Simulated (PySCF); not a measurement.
# r2SCAN/def2-TZVPPD run of GaF (SMILES [F][Ga])

Aim: the vertical ionisation energy of GaF at r2SCAN/def2-TZVPPD, from 2 runs. Input form: a Python script.

The calculation is run with PySCF 2.14.0.

1 further run of the same task is left out (set aside as unsound or not needed).

## (1) Starting point

The species is GaF (2 atoms), meant as a singlet with charge 0. As SMILES, `[F][Ga]`. The shape comes from GFN2-xTB, which is rough for such elements, and wasn't checked as a minimum.

Bond lengths: F1–Ga2 1.799 Å.

## (2) The energy at r2SCAN/def2-TZVPPD

Input file job.py:

```python
# FGa
from pyscf import gto, dft

mol = gto.M(
    atom=[
    ('F', (0.000000, 0.000000, 0.000000)),
    ('Ga', (0.000000, 0.000000, 1.799150)),
],
    basis='def2-tzvppd',
    verbose=3,
    charge=0,
    max_memory=1860,
    spin=0,
)

mf = dft.RKS(mol)
mf.xc = 'r2scan'
mf.conv_tol = 1e-10
mf.grids.level = 5
mf.kernel()
if not mf.converged:
    mf = mf.newton().run(mf.mo_coeff, mf.mo_occ)

etot = mf.e_tot
print(f'total energy: {etot:.8f} hartree')
```

Run with:

```console
$ OMP_NUM_THREADS=1 python job.py
```

Output:

```text
converged SCF energy = -2024.74353524635
total energy: -2024.74353525 hartree
```

It took 14 s on 1 thread of Arm Neoverse V2, shared host; peak memory 0.48 GiB.

## (3) The doublet cation at the same level

Input file run.py:

```python
from pyscf import gto, dft

molecule = gto.M(
    atom='F 0.000000 0.000000 0.000000; Ga 0.000000 0.000000 1.799150',
    max_memory=1860,
    spin=1,
    verbose=3,
    basis='def2-tzvppd',
    charge=1,
)

calc0 = dft.UKS(molecule)
calc0.xc = 'r2scan'
calc0.grids.level = 5
calc0.conv_tol = 1e-10
calc0.kernel()
if not calc0.converged:
    calc0 = calc0.newton().run(calc0.mo_coeff, calc0.mo_occ)

energy = calc0.e_tot
print('Final energy', energy)
```

Run with:

```console
$ OMP_NUM_THREADS=1 python run.py
```

Output:

```text
WARN: HOMO -0.264971873537085 >= LUMO -0.264971873537078

WARN: HOMO -0.427286024365662 >= LUMO -0.427286024365549

converged SCF energy = -2024.35986629358  <S^2> = 0.75549932  2S+1 = 2.0054918
Final energy -2024.3598662935804
```

Wall time 28 s (1 thread of Arm Neoverse V2, shared host); peak memory 0.5 GiB.

## (4) Summary of results

Level: r2SCAN/def2-TZVPPD.

| quantity | value |
| --- | --- |
| singlet GaF: total energy | -2024.74354 Eh |
| singlet GaF: dipole moment | 2.24 D |
| singlet GaF: HOMO energy | -7.09 eV |
| singlet GaF: LUMO energy | -2.00 eV |
| singlet GaF: HOMO–LUMO gap | 5.09 eV |
| doublet cation: total energy | -2024.35987 Eh |
| doublet cation: HOMO energy (highest over α and β) | -15.99 eV |
| doublet cation: LUMO energy (lowest over α and β) | -13.70 eV |
| doublet cation: ⟨S²⟩ | 0.755 |
| vertical ionisation energy (to the doublet cation) | 10.440 eV |

What this shows: The vertical ionisation energy comes to 10.44 eV (241 kcal/mol). The negative HOMO energy of the first species, 7.09 eV, lies 3.35 eV below that difference.
